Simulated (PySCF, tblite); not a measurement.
# C2H4BrF: NMR shieldings, part 2 of 2

tblite 0.8.0 and PySCF 2.14.0. Atoms count from 0.

## Step 8: NMR shieldings: BHandHLYP/pcJ-1 Br:dyall-v2z (BHandHLYP), spin–orbit

What the job is given:

```
{"job": {"kind": "hnmr", "xc": "BHandHLYP", "basis": {"default": "pcJ-1", "Br": "dyall-v2z"}, "rel": "so"}, "charge": 0, "multiplicity": 1}
F      1.219890     1.087049     0.643626
C      0.653689     0.317715    -0.330684
C     -0.506024    -0.474048     0.208378
Br    -1.972027     0.657075     0.784170
H      1.412296    -0.391659    -0.711624
H      0.332828     0.967309    -1.162379
H     -0.203495    -1.064070     1.083448
H     -0.903713    -1.146277    -0.563282
```

Level: BHandHLYP/pcJ-1 Br:dyall-v2z GIAO NMR shielding, X2C with spin-orbit coupling, screened-nuclear two-electron part, Gaussian nuclei, gas phase.

The log of the run:

```text
spin-free SCF
coarse grid: 32880 points
cycle   1  E = -2784.7133126765  dE =  2.527e-01  |g| = 5.218e-01  |ddm| = 2.105e+00
cycle   2  E = -2784.7099789442  dE =  3.334e-03  |g| = 5.902e-01  |ddm| = 7.259e-01
cycle   3  E = -2784.7653777754  dE = -5.540e-02  |g| = 3.979e-02  |ddm| = 3.700e-01
cycle   4  E = -2784.7656218043  dE = -2.440e-04  |g| = 1.221e-02  |ddm| = 3.704e-02
cycle   5  E = -2784.7656436217  dE = -2.182e-05  |g| = 2.894e-03  |ddm| = 1.036e-02
cycle   6  E = -2784.7656452784  dE = -1.657e-06  |g| = 1.167e-03  |ddm| = 3.123e-03
final grid: 68584 points
cycle   7  E = -2784.7657299873  dE = -5.735e-08  |g| = 1.200e-03  |ddm| = 2.035e-03
cycle   8  E = -2784.7657299618  dE =  2.548e-08  |g| = 1.308e-03  |ddm| = 1.689e-03
cycle   9  E = -2784.7657302660  dE = -3.042e-07  |g| = 5.697e-05  |ddm| = 8.555e-04
cycle  10  E = -2784.7657302666  dE = -6.175e-10  |g| = 1.667e-05  |ddm| = 4.540e-05
converged SCF energy = -2784.7657302666
two-component SCF
cycle   1  E = -2784.6989699670  dE = -2.785e+03  |FDS-SDF| = 2.192e+01
cycle   2  E = -2784.8432734137  dE = -1.443e-01  |FDS-SDF| = 1.883e-01
cycle   3  E = -2784.8436315194  dE = -3.581e-04  |FDS-SDF| = 1.054e-02
cycle   4  E = -2784.8436665160  dE = -3.500e-05  |FDS-SDF| = 3.105e-03
cycle   5  E = -2784.8436773319  dE = -1.082e-05  |FDS-SDF| = 1.725e-03
cycle   6  E = -2784.8436796906  dE = -2.359e-06  |FDS-SDF| = 7.427e-04
cycle   7  E = -2784.8436803628  dE = -6.722e-07  |FDS-SDF| = 7.073e-05
cycle   8  E = -2784.8436803665  dE = -3.681e-09  |FDS-SDF| = 3.399e-05
converged, E = -2784.8436803665

Field gradients (au) and densities at the nuclei (bohr^-3)
atom        Vxx        Vyy        Vzz        centre      nuclear mean
  0 F     -1.4977    -1.5732     3.0710        449.206        449.187
  1 C     -0.2034    -0.2995     0.5029        125.699        125.697
  2 C     -0.1885    -0.2288     0.4173        125.753        125.751
  3 Br    -4.0855    -4.3476     8.4331      40794.633      40734.906
  4 H     -0.1197    -0.1398     0.2595          0.486          0.486
  5 H     -0.1206    -0.1411     0.2617          0.487          0.487
  6 H     -0.1296    -0.1446     0.2742          0.479          0.479
  7 H     -0.1305    -0.1446     0.2752          0.479          0.479
without picture change
  3 Br                           8.7187                     66196.859

Core orbital energies (eV)
atom   shell        mean    spread
  3 Br 1s       -13430.336   0.000
  3 Br 2s        -1777.782   0.000
  3 Br 3s         -256.634   0.000
  3 Br 4s          -24.237   0.000
  3 Br 2p1/2     -1597.762   0.000
  3 Br 2p3/2     -1550.054   0.057
  3 Br 3p1/2      -193.222   0.000
  3 Br 3p3/2      -186.139   0.210
  3 Br 3d3/2       -76.089   0.264
  3 Br 3d5/2       -74.964   0.354

Shielding tensors (ppm)
atom      isotropic    diamagn.    paramagn.     s11        s22        s33       span
  0 F       426.99      469.62      -42.63     392.19     428.99     459.79      67.60
  1 C       104.34      238.86     -134.52      77.81      92.42     142.80      64.99
  2 C       155.62      244.88      -89.26     135.30     160.00     171.55      36.24
  3 Br     2704.25     2986.21     -281.96    2239.78    2576.89    3296.08    1056.31
  4 H        27.02       27.82       -0.81      22.58      26.68      31.79       9.20
  5 H        27.14       27.59       -0.45      22.93      26.91      31.59       8.66
  6 H        28.01       28.38       -0.37      21.68      26.48      35.86      14.19
  7 H        28.57       28.67       -0.10      21.84      27.52      36.35      14.51
```

Run time: 75 s. Hardware: 1 thread of Arm Neoverse V1, shared host; peak memory 1.2 GiB.

In short:

| quantity | value |
| --- | --- |
| energy from spin-orbit coupling | -0.0780 Eh |

## Step 9: Shieldings side by side

| run | Br3 | F0 | C1 | C2 | H4 | H7 | H5 | time |
| --- | --- | --- | --- | --- | --- | --- | --- | --- |
| step 5, PBE0/pcJ-1 Br:dyall-v2z (PBE0), spin–orbit | 2665.3 | 415.7 | 101.6 | 153.6 | 26.7 | 28.3 | 26.9 | 70 s |
| step 6, KT2/pcJ-1 Br:dyall-v2z (KT2), spin–orbit | 2627.2 | 399.6 | 102.2 | 154.5 | 26.4 | 28.0 | 26.7 | 26 s |
| step 7, B3LYP/pcJ-1 Br:dyall-v2z (B3LYP), spin–orbit | 2604.5 | 410.2 | 95.3 | 148.3 | 26.8 | 28.4 | 27.0 | 71 s |
| step 8, BHandHLYP/pcJ-1 Br:dyall-v2z (BHandHLYP), spin–orbit | 2704.3 | 427.0 | 104.3 | 155.6 | 27.0 | 28.6 | 27.1 | 75 s |

## Step 10: Outcome

The summary covers parts 1 to 2.

```
                                                                                      quantity                                         value
                                                     strongest single infrared mode (GFN2-xTB)                          1252 cm⁻¹, 40 km/mol
                                                                  zero-point energy (GFN2-xTB)                                 35.6 kcal/mol
                                                                                   point group                                            C1
                                                          rotational constants (main isotopes)                         12.64, 2.23, 2.00 GHz
          energy from spin-orbit coupling (step 5, PBE0/pcJ-1 Br:dyall-v2z (PBE0), spin–orbit)                                    -0.0781 Eh
                               shieldings (step 5, PBE0/pcJ-1 Br:dyall-v2z (PBE0), spin–orbit)  F0 415.7, C1 101.6, C2 153.6, Br3 2665.3 ppm
            energy from spin-orbit coupling (step 6, KT2/pcJ-1 Br:dyall-v2z (KT2), spin–orbit)                                    -0.0783 Eh
                                 shieldings (step 6, KT2/pcJ-1 Br:dyall-v2z (KT2), spin–orbit)  F0 399.6, C1 102.2, C2 154.5, Br3 2627.2 ppm
        energy from spin-orbit coupling (step 7, B3LYP/pcJ-1 Br:dyall-v2z (B3LYP), spin–orbit)                                    -0.0782 Eh
                             shieldings (step 7, B3LYP/pcJ-1 Br:dyall-v2z (B3LYP), spin–orbit)   F0 410.2, C1 95.3, C2 148.3, Br3 2604.5 ppm
energy from spin-orbit coupling (step 8, BHandHLYP/pcJ-1 Br:dyall-v2z (BHandHLYP), spin–orbit)                                    -0.0780 Eh
                     shieldings (step 8, BHandHLYP/pcJ-1 Br:dyall-v2z (BHandHLYP), spin–orbit)  F0 427.0, C1 104.3, C2 155.6, Br3 2704.3 ppm
```

No mode is imaginary among the 18: a minimum at this level. The strongest single mode, at 1252 cm⁻¹, is spread over several atoms, H6, H7, H4, C2 among them. Unscaled tight-binding wavenumbers are off by several per cent, some by more. Its intensities can rank the bands wrongly. Relaxing lowered the energy by 0.068 eV in 4 steps; the close pair that moved most is C2–H7, from 1.068 to 1.098 Å (PBE0/def2-SVP). In step 5, Br3 has the widest tensor, 1100 ppm. Br3 moves most between the runs, by 100 ppm; the labels say what changes from run to run.
